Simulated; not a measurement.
# TaSiO4: one candidate of a structure search, part 3 of 3

The task: take a trial cell of TaSiO4 to zero force and stress.

DFT PBE, scalar-relativistic, plane waves, PAW.

## Step 6: Final relaxation

The end of the coarse run is made exact in the group found at a tolerance of 0.06 Å and reduced to its primitive cell.

File input.yaml:

```yaml
crystal:
  lattice:
    - [4.1361397057, 0.0, 0.0]
    - [0.0, 4.1361397057, 0.0]
    - [0.0, 0.0, 4.1361397057]
  atoms:
    - { symbol: Ta, position: [0.0, 0.0, 0.0], spin: 0.39 }
    - { symbol: Si, position: [0.5, 0.5, 0.5] }
    - { symbol: O, position: [0.270193704, 0.270193704, 0.270193704] }
    - { symbol: O, position: [0.729806296, 0.729806296, 0.270193704] }
    - { symbol: O, position: [0.729806296, 0.270193704, 0.729806296] }
    - { symbol: O, position: [0.270193704, 0.729806296, 0.729806296] }
basis:
  ecutwfc: 420
kpoints:
  mp_grid: { grid: [10, 10, 10] }
hamiltonian:
  xc: pbe
scf:
  occupations: { method: gaussian, width: 0.1 }
output:
  forces: true
  stress: true
  eigenvalues: true
  populations: true
magnetization:
  spin_polarized: true
relax:
  adjacent_minimum: "off"
  f_tol: 0.01
  max_steps: 80
  cell: { stress_tol: 0.05 }
```

On the command line:

```console
$ dft run input.yaml --threads 1 --pin off --max-ram 2048MiB --backend cpu --events-out ev --progress --plain --runs-dir out
```

The program printed:

```text
Warning: RAYON_NUM_THREADS=1 ignored (pool sized by the plan → 1); use --threads N
Engine: dft, x86_64-unknown-linux-gnu
Pseudopotentials: kind: paw
Pseudopotential: Ta, paw, valence charge 13, recommended cutoff 420 eV (normal), Ta.paw
Pseudopotential: Si, paw, valence charge 4, recommended cutoff 420 eV (normal), Si.paw
Pseudopotential: O, paw, valence charge 6, recommended cutoff 420 eV (normal), O.paw
Functional definition: PBE
  parameter kappa = 0.804
  parameter beta = 0.06672455060314922
  exchange = pbe_x(kappa = kappa, mu = beta*pi^2/3)
  correlation = pbe_c(beta = beta)
Crystal: 6 atoms, lattice volume = 70.760 Å³
Basis set: ecut = 420 eV, 1357 PW (Γ), exchange–correlation on 60×60×60 points (8 copies of the dense FFT grid, shifted against one another)
Bands: 27, of which v1, the nominal top of the filled ones, is band 21 counted from 1 (20 counted from 0)
Symmetry: 24 space group operations
Space group: P-43m (ITA 215), of the structure as read, at distance tolerance 4.1e-5 Å
Magnetic group: BNS 215.70 (UNI 1572), of the structure as read, at distance tolerance 4.1e-5 Å
k-points: 56 of 1000 (time reversal used)
Non-local potential: Ta, projectors of the file, l = 0: 3, l = 1: 2, l = 2: 2, l = 3: 1
Non-local potential: Si, projectors of the file, l = 0: 2, l = 1: 2, l = 2: 2
Non-local potential: O, projectors of the file, l = 0: 2, l = 1: 2, l = 2: 1
PAW form: soft (Blöchl's): semilocal exchange-correlation on the pseudo side does not see the compensation charge
PAW one-centre angular grid: Ta, 590 points (default); XC on 64 Gauss nodes
PAW one-centre angular grid: Si, 110 points (default); XC on 64 Gauss nodes
PAW one-centre angular grid: O, 110 points (default); XC on 64 Gauss nodes
Initial density: superposition of atomic densities (chi_scale 0.1, normalization cell, long waves kept (reshape's long-wave potential 0.01 eV rms))
Starting moments: Σ|m| = 0.39 μB on 1 of 6 sites
Initial wavefunctions: pseudopotential atomic-orbital guess
Functional: x = pbe(κ = 0.804, μ = 0.2195149727645171), c = pbe(β = 0.06672455060314922)
SCF iter   1: F=—  HF=-12842.915950 eV  |F-HF|=—  |Δ(HF+E_count)|=         —  Δρ=4.50e-2 (↑4.50e-2 ↓4.25e-2)  dr2=5.94e0  dr2_m=1.76e-2  M=0.525 μB ∫|m|=0.526 μB  β_m=0.30  ethr=3.10e-3  ⟨swp⟩=5.9  Hψ=14432  notcnv=0
Mixer restart at iter 1: flushing history
preconditioner: auto → Kerker (q_TF=auto, 2.491 Å⁻¹)  [metal: Δε(μ)=0.008 eV  Ē_g=13.013 eV  σ=0.100 eV  W_gap=0.05  n_scr=18 (ndim 8)  ℏωp=25.4 eV  f_vac=0.000  D(μ)=6.82/eV (n_scr^D=80)]
spin=Collinear: Kerker preconditioning applied to the charge; magnetization (m = ρ↑ − ρ↓) channel mixes plain (no charge-response kernel on spin).
SCF iter   2: F=—  HF=-12841.978787 eV  |F-HF|=—  |Δ(HF+E_count)|=   9.37e-1  Δρ=2.93e-2 (↑2.93e-2 ↓2.72e-2)  dr2=2.73e0  dr2_m=1.26e-2  M=0.584 μB ∫|m|=0.586 μB  β_m=0.53  ethr=3.10e-3  ⟨swp⟩=2.7  Hψ=6096  notcnv=0  defer=116
SCF iter   3: F=—  HF=-12841.387465 eV  |F-HF|=—  |Δ(HF+E_count)|=   5.91e-1  Δρ=1.15e-2 (↑1.15e-2 ↓9.51e-3)  dr2=3.77e-1  dr2_m=9.00e-3  M=0.794 μB ∫|m|=0.798 μB  β_m=0.70  ethr=3.10e-3  ⟨swp⟩=3.0  Hψ=5343  notcnv=0  defer=116
SCF iter   4: F=—  HF=-12841.346360 eV  |F-HF|=—  |Δ(HF+E_count)|=   4.11e-2  Δρ=3.69e-3 (↑2.99e-3 ↓3.69e-3)  dr2=1.22e-2  dr2_m=3.99e-3  M=0.999 μB ∫|m|=1.016 μB  β_m=0.85  ethr=9.20e-4  ⟨swp⟩=3.2  Hψ=5865  notcnv=0  defer=120
SCF iter   5: F=—  HF=-12841.383588 eV  |F-HF|=—  |Δ(HF+E_count)|=         —  Δρ=1.10e-3 (↑8.89e-4 ↓1.10e-3)  dr2=1.48e-3  dr2_m=4.18e-4  M=1.000 μB ∫|m|=1.042 μB  β_m=0.85  ethr=2.98e-5  ⟨swp⟩=2.0  Hψ=5536  notcnv=0  defer=119
Mixer restart at iter 5: flushing history
SCF iter   6: F=—  HF=-12841.384167 eV  |F-HF|=—  |Δ(HF+E_count)|=   5.79e-4  Δρ=4.58e-4 (↑4.58e-4 ↓3.63e-4)  dr2=2.72e-4  dr2_m=5.14e-5  M=1.000 μB ∫|m|=1.047 μB  β_m=0.92  ethr=3.61e-6  ⟨swp⟩=2.0  Hψ=4130  notcnv=0  defer=118
SCF iter   7: F=—  HF=-12841.384477 eV  |F-HF|=—  |Δ(HF+E_count)|=   3.10e-4  Δρ=1.38e-4 (↑1.30e-4 ↓1.38e-4)  dr2=4.94e-5  dr2_m=1.26e-7  M=1.000 μB ∫|m|=1.049 μB  β_m=0.93  ethr=6.64e-7  ⟨swp⟩=2.0  Hψ=4518  notcnv=0  defer=118
SCF iter   8: F=—  HF=-12841.384487 eV  |F-HF|=—  |Δ(HF+E_count)|=   9.77e-6  Δρ=6.94e-5 (↑6.33e-5 ↓6.94e-5)  dr2=1.21e-5  dr2_m=2.69e-8  M=1.000 μB ∫|m|=1.049 μB  β_m=0.96  ethr=1.21e-7  ⟨swp⟩=2.0  Hψ=4708  notcnv=0  defer=118
SCF iter   9: F=—  HF=-12841.384488 eV  |F-HF|=—  |Δ(HF+E_count)|=   1.48e-6  Δρ=2.11e-5 (↑2.11e-5 ↓1.85e-5)  dr2=9.23e-7  dr2_m=4.91e-8  M=1.000 μB ∫|m|=1.049 μB  β_m=0.93  ethr=2.94e-8  ⟨swp⟩=2.3  Hψ=4320  notcnv=0  defer=118
SCF iter  10: F=—  HF=-12841.384489 eV  |F-HF|=—  |Δ(HF+E_count)|=   9.14e-7  Δρ=6.98e-6 (↑6.98e-6 ↓5.83e-6)  dr2=1.30e-7  dr2_m=2.81e-9  M=1.000 μB ∫|m|=1.049 μB  β_m=0.96  ethr=2.25e-9  ⟨swp⟩=2.5  Hψ=4793  notcnv=0  defer=118
SCF iter  11: F=—  HF=-12841.384489 eV  |F-HF|=—  |Δ(HF+E_count)|=   1.50e-7  Δρ=1.38e-6 (↑1.38e-6 ↓1.34e-6)  dr2=4.05e-9  dr2_m=3.12e-10  M=1.000 μB ∫|m|=1.049 μB  β_m=0.98  ethr=3.17e-10  ⟨swp⟩=2.3  Hψ=4849  notcnv=0  defer=118
SCF iter  12: F=-12841.384489 eV  HF=-12841.384489 eV  |F-HF|=7.28e-12  |Δ(HF+E_count)|=   5.41e-9  Δρ=2.45e-7 (↑1.88e-7 ↓2.45e-7)  dr2=1.33e-10  dr2_m=8.45e-12  M=1.000 μB ∫|m|=1.049 μB  ethr=9.87e-12  ⟨swp⟩=7.6  Hψ=11400  notcnv=0
SCF 1 converged in 12 iterations: F = -12841.384489 eV  dr2 = 1.33e-10
relax step   1: F+E_penalty+E_count = -12841.38448911 eV  Δ(F+E_penalty+E_count) = +0.000e0 eV  max|allowed force component| = 1.614e-1 eV/Å  Δτ_max = 0.0000 Å  P = +0.476 GPa  Ω = 70.760 Å³  (12 SCF iters, dr2 threshold 1.00e-7 eV, accepted)
Crystal: 6 atoms, lattice volume = 71.047 Å³
Initial density: handed on by an earlier stage of this run
Starting moments: Σ|m| = 0.39 μB on 1 of 6 sites; this step starts from the density that it was given
Initial wavefunctions: those handed on with the density
iter 1 solved again at ethr=1.50e-6 eV; its pass at ethr=3.10e-3 eV (dr2=6.15e-4 eV) is discarded
SCF iter   1: F=—  HF=-12841.385509 eV  |F-HF|=—  |Δ(HF+E_count)|=         —  Δρ=5.22e-4 (↑5.22e-4 ↓5.03e-4)  dr2=6.12e-4  dr2_m=8.67e-6  M=1.000 μB ∫|m|=1.051 μB  β_m=0.65  ethr=1.50e-6  ⟨swp⟩=3.0  Hψ=15196  notcnv=0
preconditioner: auto → Kerker (q_TF=auto, 2.371 Å⁻¹)  [metal: Δε(μ)=0.008 eV  Ē_g=12.785 eV  σ=0.100 eV  W_gap=0.04  n_scr=18 (ndim 8)  ℏωp=25.3 eV  f_vac=0.000  D(μ)=2.37/eV (n_scr^D=18)]
spin=Collinear: Kerker preconditioning applied to the charge; magnetization (m = ρ↑ − ρ↓) channel mixes plain (no charge-response kernel on spin).
SCF iter   2: F=—  HF=-12841.385808 eV  |F-HF|=—  |Δ(HF+E_count)|=   2.99e-4  Δρ=2.69e-4 (↑2.49e-4 ↓2.69e-4)  dr2=2.57e-4  dr2_m=1.87e-6  M=1.000 μB ∫|m|=1.050 μB  β_m=0.50  ethr=1.49e-6  ⟨swp⟩=2.0  Hψ=4428  notcnv=0
SCF iter   3: F=—  HF=-12841.385989 eV  |F-HF|=—  |Δ(HF+E_count)|=   1.80e-4  Δρ=1.67e-4 (↑1.40e-4 ↓1.67e-4)  dr2=1.63e-4  dr2_m=6.44e-7  M=1.000 μB ∫|m|=1.050 μB  β_m=0.75  ethr=6.27e-7  ⟨swp⟩=1.9  Hψ=3757  notcnv=0
SCF iter   4: F=—  HF=-12841.386024 eV  |F-HF|=—  |Δ(HF+E_count)|=   3.58e-5  Δρ=6.57e-5 (↑6.57e-5 ↓6.33e-5)  dr2=1.36e-5  dr2_m=6.93e-8  M=1.000 μB ∫|m|=1.050 μB  β_m=0.88  ethr=3.98e-7  ⟨swp⟩=2.7  Hψ=5178  notcnv=0
SCF iter   5: F=—  HF=-12841.386053 eV  |F-HF|=—  |Δ(HF+E_count)|=   2.82e-5  Δρ=3.28e-5 (↑3.28e-5 ↓2.92e-5)  dr2=3.45e-6  dr2_m=9.05e-9  M=1.000 μB ∫|m|=1.050 μB  β_m=0.94  ethr=3.32e-8  ⟨swp⟩=2.5  Hψ=4574  notcnv=0
SCF iter   6: F=—  HF=-12841.386062 eV  |F-HF|=—  |Δ(HF+E_count)|=   9.10e-6  Δρ=9.38e-6 (↑8.81e-6 ↓9.38e-6)  dr2=3.13e-7  dr2_m=1.30e-9  M=1.000 μB ∫|m|=1.050 μB  β_m=0.97  ethr=8.41e-9  ⟨swp⟩=2.1  Hψ=5098  notcnv=0
SCF iter   7: F=-12841.386062 eV  HF=-12841.386062 eV  |F-HF|=1.40e-8  |Δ(HF+E_count)|=   5.15e-7  Δρ=1.91e-6 (↑1.91e-6 ↓1.57e-6)  dr2=1.94e-8  dr2_m=8.39e-11  M=1.000 μB ∫|m|=1.050 μB  ethr=7.64e-10  ⟨swp⟩=2.0  Hψ=11021  notcnv=0
SCF 2 converged in 7 iterations: F = -12841.386062 eV  dr2 = 1.94e-8
relax step   2: F+E_penalty+E_count = -12841.38606226 eV  Δ(F+E_penalty+E_count) = -1.573e-3 eV  max|allowed force component| = 4.827e-2 eV/Å  Δτ_max = 0.0037 Å  P = -0.414 GPa  Ω = 71.047 Å³  energy of the carried Pulay correction = -1.174e-3 eV  (7 SCF iters, dr2 threshold 6.00e-7 eV, accepted)
Crystal: 6 atoms, lattice volume = 70.920 Å³
iter 1 solved again at ethr=5.01e-7 eV; its pass at ethr=3.10e-3 eV (dr2=2.05e-4 eV) is discarded
SCF iter   1: F=—  HF=-12841.387053 eV  |F-HF|=—  |Δ(HF+E_count)|=         —  Δρ=2.85e-4 (↑2.85e-4 ↓2.73e-4)  dr2=1.99e-4  dr2_m=1.21e-6  M=1.000 μB ∫|m|=1.050 μB  β_m=0.65  ethr=5.01e-7  ⟨swp⟩=2.6  Hψ=14658  notcnv=0
preconditioner: auto → Kerker (q_TF=auto, 2.372 Å⁻¹)  [metal: Δε(μ)=0.008 eV  Ē_g=12.808 eV  σ=0.100 eV  W_gap=0.04  n_scr=18 (ndim 8)  ℏωp=25.3 eV  f_vac=0.000  D(μ)=2.39/eV (n_scr^D=18)]
spin=Collinear: Kerker preconditioning applied to the charge; magnetization (m = ρ↑ − ρ↓) channel mixes plain (no charge-response kernel on spin).
SCF iter   2: F=—  HF=-12841.387007 eV  |F-HF|=—  |Δ(HF+E_count)|=   4.66e-5  Δρ=1.00e-4 (↑1.00e-4 ↓9.95e-5)  dr2=3.64e-5  dr2_m=1.73e-7  M=1.000 μB ∫|m|=1.050 μB  β_m=0.55  ethr=4.85e-7  ⟨swp⟩=2.0  Hψ=4444  notcnv=0
SCF iter   3: F=—  HF=-12841.386998 eV  |F-HF|=—  |Δ(HF+E_count)|=   8.55e-6  Δρ=4.30e-5 (↑4.20e-5 ↓4.30e-5)  dr2=9.02e-6  dr2_m=4.58e-8  M=1.000 μB ∫|m|=1.050 μB  β_m=0.69  ethr=8.89e-8  ⟨swp⟩=2.4  Hψ=4407  notcnv=0
SCF iter   4: F=—  HF=-12841.386996 eV  |F-HF|=—  |Δ(HF+E_count)|=   2.13e-6  Δρ=1.21e-5 (↑1.17e-5 ↓1.21e-5)  dr2=3.33e-7  dr2_m=1.28e-9  M=1.000 μB ∫|m|=1.050 μB  β_m=0.84  ethr=2.20e-8  ⟨swp⟩=2.0  Hψ=4410  notcnv=0
SCF iter   5: F=-12841.386997 eV  HF=-12841.386997 eV  |F-HF|=2.84e-7  |Δ(HF+E_count)|=   8.33e-7  Δρ=7.83e-6 (↑7.56e-6 ↓7.83e-6)  dr2=3.46e-7  dr2_m=5.20e-10  M=1.000 μB ∫|m|=1.050 μB  ethr=8.12e-10  ⟨swp⟩=2.7  Hψ=11218  notcnv=0
SCF 3 converged in 5 iterations: F = -12841.386997 eV  dr2 = 3.46e-7
relax step   3: F+E_penalty+E_count = -12841.38699659 eV  Δ(F+E_penalty+E_count) = -9.343e-4 eV  max|allowed force component| = 9.349e-4 eV/Å  Δτ_max = 0.0015 Å  P = +0.001 GPa  Ω = 70.920 Å³  energy of the carried Pulay correction = -6.575e-4 eV  (5 SCF iters, dr2 threshold 4.29e-7 eV, accepted)
Initial wavefunctions: pseudopotential atomic-orbital guess (no wavefunctions were taken with the density)
iter 1 solved again at ethr=2.77e-7 eV; its pass at ethr=3.10e-3 eV (dr2=1.13e-4 eV) is discarded
SCF iter   1: F=—  HF=-12841.387689 eV  |F-HF|=—  |Δ(HF+E_count)|=         —  Δρ=1.13e-5 (↑1.13e-5 ↓1.11e-5)  dr2=1.42e-7  dr2_m=3.40e-10  M=1.000 μB ∫|m|=1.050 μB  β_m=0.65  ethr=2.77e-7  ⟨swp⟩=3.1  Hψ=22133  notcnv=0
preconditioner: auto → Kerker (q_TF=auto, 2.372 Å⁻¹)  [metal: Δε(μ)=0.008 eV  Ē_g=12.807 eV  σ=0.100 eV  W_gap=0.04  n_scr=18 (ndim 8)  ℏωp=25.3 eV  f_vac=0.000  D(μ)=2.38/eV (n_scr^D=18)]
spin=Collinear: Kerker preconditioning applied to the charge; magnetization (m = ρ↑ − ρ↓) channel mixes plain (no charge-response kernel on spin).
SCF iter   2: F=—  HF=-12841.387690 eV  |F-HF|=—  |Δ(HF+E_count)|=   1.69e-6  Δρ=5.17e-6 (↑4.92e-6 ↓5.17e-6)  dr2=7.33e-8  dr2_m=1.06e-10  M=1.000 μB ∫|m|=1.050 μB  β_m=0.65  ethr=3.46e-10  ⟨swp⟩=2.0  Hψ=4549  notcnv=0
SCF iter   3: F=—  HF=-12841.387690 eV  |F-HF|=—  |Δ(HF+E_count)|=   1.20e-8  Δρ=1.70e-6 (↑1.68e-6 ↓1.70e-6)  dr2=1.58e-8  dr2_m=3.87e-11  M=1.000 μB ∫|m|=1.050 μB  β_m=0.71  ethr=1.79e-10  ⟨swp⟩=2.3  Hψ=4747  notcnv=0
SCF iter   4: F=—  HF=-12841.387690 eV  |F-HF|=—  |Δ(HF+E_count)|=   8.37e-9  Δρ=8.96e-7 (↑8.96e-7 ↓8.89e-7)  dr2=1.03e-9  dr2_m=8.34e-12  M=1.000 μB ∫|m|=1.050 μB  β_m=0.86  ethr=3.85e-11  ⟨swp⟩=2.4  Hψ=4849  notcnv=0
SCF iter   5: F=—  HF=-12841.387690 eV  |F-HF|=—  |Δ(HF+E_count)|=   5.20e-9  Δρ=2.82e-7 (↑2.82e-7 ↓2.74e-7)  dr2=3.07e-10  dr2_m=7.73e-13  M=1.000 μB ∫|m|=1.050 μB  β_m=0.93  ethr=2.52e-12  ⟨swp⟩=2.3  Hψ=4877  notcnv=0
SCF iter   6: F=—  HF=-12841.387690 eV  |F-HF|=—  |Δ(HF+E_count)|=  6.75e-10  Δρ=6.96e-8 (↑6.96e-8 ↓6.78e-8)  dr2=2.00e-11  dr2_m=1.99e-14  M=1.000 μB ∫|m|=1.050 μB  β_m=0.96  ethr=1.00e-12  ⟨swp⟩=2.0  Hψ=4470  notcnv=0
SCF iter   7: F=-12841.387690 eV  HF=-12841.387690 eV  |F-HF|=1.46e-11  |Δ(HF+E_count)|=  5.46e-12  Δρ=5.81e-8 (↑5.81e-8 ↓5.44e-8)  dr2=1.56e-11  dr2_m=3.27e-14  M=1.000 μB ∫|m|=1.050 μB  ethr=1.00e-12  ⟨swp⟩=3.0  Hψ=10040  notcnv=0
SCF 4 converged in 7 iterations: F = -12841.387690 eV  dr2 = 1.56e-11
relax step   4: F+E_penalty+E_count = -12841.38769042 eV  Δ(F+E_penalty+E_count) = -6.938e-4 eV  max|allowed force component| = 5.941e-4 eV/Å  Δτ_max = 0.0000 Å  P = +0.020 GPa  Ω = 70.920 Å³  stress off target by 2.00e-2 GPa  SCF on the basis re-selected at this cell (its energy is not comparable with the rows above)  (7 SCF iters)
basis re-selected at this cell: Δ(F+E_penalty+E_count) = -6.938e-4 eV, ΔP = +0.018 GPa vs the last step (what re-selecting the basis moved, of the pressure what is left beyond the Pulay correction that the steps carried, after the strain that the cell walked since its last selection, with what the two solves' SCF thresholds leave and, on support functions, any second-order correction that the steps lacked; it is no measure of the basis error at this ecutwfc). This SCF's stress stands 2.00e-2 GPa from its target on what of the cell is left free (relax.cell.stress_tol is 5.00e-2 GPa) and its largest allowed force component is 5.94e-4 eV/Å (relax.f_tol is 1.00e-2 eV/Å): within both
SCF converged after 7 iterations
Magnetization: 1.0000 μB (21.0000 up, 20.0000 down)
Absolute magnetization: 1.0505 μB (∫|ρ↑−ρ↓|, with the PAW one-centre terms)
Spin contamination: 0.0044 ħ² per cell (⟨S²⟩ above its minimum at these occupations)
Per-site moments (μB) at R_I (Å): [(0.35867293990099797, 0.8012355884495636), (0.010939862887923287, 0.6774576730957079), (0.0012577794847747317, 0.6774576730957079), (0.0012577794847746717, 0.6774576730957079), (0.001257779484774657, 0.6774576730957079), (0.0012577794847747402, 0.6774576730957079)]
Free energy (F): -12841.387690 eV
Harris-Foulkes:  -12841.387690 eV  (|F-HF|=1.46e-11)
Internal energy: -12841.375766 eV  (E = F + TS)
E sigma→0 (E₀):  -12841.381728 eV
Entropy (-TS):   -0.011924 eV (-1.987 meV/atom)
Fermi energy:    11.578802 eV
--- Per-component energies (eV) ---
  E_band       = -241.984749
  E_kinetic    = 1115.597003
  E_local      = -2314.031688  (includes V_loc(G=0)·N_el)
  E_nonlocal   = 230.707396
  E_hartree    = 806.494376
  E_xc         = -567.884286
  E_vxc        = -626.239227  (∫ρ·V_xc dr)
  E_paw        = -9544.138820  (= ΣΔE_a)
  E_vpaw       = -261.017085  (= ΣTr[D̂ρ^β])
  E_aug_tail   = 0.010143  (compensation charges beyond the density's cutoff)
  E_ewald      = -2568.129892
  E_smearing   = -0.011924  (= −TS)
  E_closure    = 0.000000  (closes the sum)
  Σ components = -12841.387690   (vs F -12841.387690, Δ=0.00e0)
--- Forces (eV/Å), atoms counted from 1 ---
  atom   1  Ta    -0.00000000     0.00000000     0.00000000
  atom   2  Si    -0.00000000    -0.00000000    -0.00000000
  atom   3  O     -0.00059405    -0.00059405    -0.00059405
  atom   4  O      0.00059405     0.00059405    -0.00059405
  atom   5  O      0.00059405    -0.00059405     0.00059405
  atom   6  O     -0.00059405     0.00059405     0.00059405
  max |Σ_I F_I| component: 2.55e-17 eV/Å
--- Stress (GPa, compression-positive) ---
        0.019962      -0.000000      -0.000000
       -0.000000       0.019962       0.000000
       -0.000000       0.000000       0.019962
  P = ⅓ Tr σ = 0.0200 GPa (0.200 kbar)
--- Band table (eV; the first three rows and the last of 112) ---
  k-point 0 ↑: bands = ["-59.4524", "-26.1457", "-26.1457", "-26.1457", "-11.5493", "-9.5244", "-9.5244", "-9.5244", "0.1145", "2.6370", "2.6370", "2.6370", "2.9800", "2.9800", "6.1136", "6.1136", "6.1136", "6.2690", "6.2690", "6.2690", "11.4190", "11.4190", "11.7704", "12.1430", "12.1430", "12.1430", "17.7938"]
  k-point 1 ↑: bands = ["-59.4524", "-26.1474", "-26.1455", "-26.1455", "-11.5127", "-9.5696", "-9.5256", "-9.5256", "0.1379", "2.5780", "2.6261", "2.6261", "3.0356", "3.0849", "5.9978", "6.0508", "6.0508", "6.1388", "6.3249", "6.3249", "11.3726", "11.5121", "11.8969", "12.1844", "12.1844", "12.2887", "17.6005"]
  k-point 2 ↑: bands = ["-59.4524", "-26.1519", "-26.1450", "-26.1450", "-11.4080", "-9.6964", "-9.5285", "-9.5285", "0.2004", "2.4971", "2.5995", "2.5995", "3.2007", "3.2961", "5.7009", "5.7925", "5.9149", "5.9149", "6.4453", "6.4453", "11.2691", "11.7426", "12.1897", "12.2856", "12.2856", "12.7139", "17.1510"]
  k-point 55 ↓: bands = ["-59.0908", "-25.6662", "-25.6662", "-25.6662", "-10.6664", "-9.7964", "-9.7964", "-9.7964", "-0.0634", "2.5307", "2.5307", "2.5307", "3.5545", "3.5545", "3.5545", "5.9192", "5.9192", "7.0142", "7.0142", "7.0142", "12.4699", "12.4699", "14.3839", "14.3839", "14.3839", "16.8592", "17.7021"]
--- Relaxed structure (3 steps of the walk, 3 accepted, 1 SCFs on fresh bases) ---
  F+E_penalty+E_count = -12841.38769042 eV   max|allowed force component| = 5.941e-4 eV/Å   (the final SCF, on the basis selected at the relaxed cell)
  cell:  # Å, volume = 70.9203 Å³
    - [4.139267648979628, 3.209883240645393e-34, 3.5308715647099323e-34]
    - [3.209883240645393e-34, 4.139267648979628, 6.419766481290785e-35]
    - [-1.6049416203226964e-34, 6.419766481290785e-35, 4.139267648979628]
  atoms:
    - { symbol: Ta, position: [5.679461706321562e-20, 4.8056983668874713e-20, 2.621290018302255e-20] }
    - { symbol: Si, position: [0.5, 0.5, 0.5] }
    - { symbol: O, position: [0.2709269086721381, 0.2709269086721381, 0.2709269086721381] }
    - { symbol: O, position: [0.7290730913278619, 0.7290730913278619, 0.2709269086721381] }
    - { symbol: O, position: [0.7290730913278619, 0.2709269086721381, 0.7290730913278619] }
    - { symbol: O, position: [0.2709269086721381, 0.7290730913278619, 0.7290730913278619] }
--- Löwdin populations: 6 sites ---
  site symbol       q [e]    m [muB]
     0     Ta     11.4142     0.8438
     1     Si      2.4143     0.0782
     2      O      6.7078     0.0077
     3      O      6.7078     0.0077
     4      O      6.7078     0.0077
     5      O      6.7078     0.0077
  spilling = 0.008296 (of n_electrons = 41.000000)
```

Wall time 69 s (1 thread of Intel Xeon Platinum 8488C (Sapphire Rapids), shared host); peak memory 0.51 GiB.

The steps of the relaxation:

```csv
step,E - E(step 1) (eV/cell),largest force component (eV/Å),pressure (GPa),volume (Å³)
1,0.0000,0.1614,0.48,70.76
2,-0.0016,0.0483,-0.41,71.05
3,-0.0025,0.0009,0.00,70.92
4,-0.0032,0.0006,0.02,70.92
```

Step 1 is the start. Step 4 repeats the geometry before it on a plane-wave basis chosen anew for that cell, so its energy need not be comparable with the rows above.

|  | before | after | change |
| --- | --- | --- | --- |
| a (Å) | 4.136 | 4.139 | +0.1 % |
| b (Å) | 4.136 | 4.139 | +0.1 % |
| c (Å) | 4.136 | 4.139 | +0.1 % |
| volume (Å³/atom) | 11.79 | 11.82 | +0.2 % |
| shortest distance (Å) | 1.646 | 1.642 | -0.2 % |
| space group (0.01 Å) | P-43m | P-43m | same |

Forces and stress were held to the start's 24 operations: a distortion of lower symmetry was not tested.

Site by site:

| atom | moment in the atom's sphere (μB) | Löwdin electrons |
| --- | --- | --- |
| Ta1 | 0.36 | 11.41 |
| Si2 | 0.01 | 2.41 |
| O3 | 0.00 | 6.71 |
| O4 | 0.00 | 6.71 |
| O5 | 0.00 | 6.71 |
| O6 | 0.00 | 6.71 |

The Löwdin counts miss 0.34 of the 41 electrons, which the atomic orbitals do not span, so they are no charges.

## Step 7: Outcome

The summary covers parts 1 to 3. Changes of volume or cell count from the first structure of part 1.

| quantity | value |
| --- | --- |
| symmetry at the end (tolerance 0.05 Å) | space group P-43m (No. 215) |
| conventional cell | a = 4.139 Å, b = 4.139 Å, c = 4.139 Å, α = 90.00°, β = 90.00°, γ = 90.00° |
| volume | 11.82 Å³/atom |
| energy over the elements (uncorrected; H, N, O, F and Cl as molecules) | -2.24 eV/atom |
| gap on the mesh | none (metal) |
| total moment | 1.00 μB/cell |

In words: The space group P-43m (No. 215) is kept, and the volume per atom shrinks by 1.9 % from the first guess. A negative formation energy is needed for stability but isn't enough; other structures and compounds were not set against it here. No finished test with a distortion of lower symmetry is shown, so the end may be a saddle point. The runs treat Ta without spin-orbit coupling. An odd count of electrons in a cell without spin polarisation forces a partly filled band, so those cells are metals by count; spin or a larger cell could change that. Other magnetic orders were not searched.
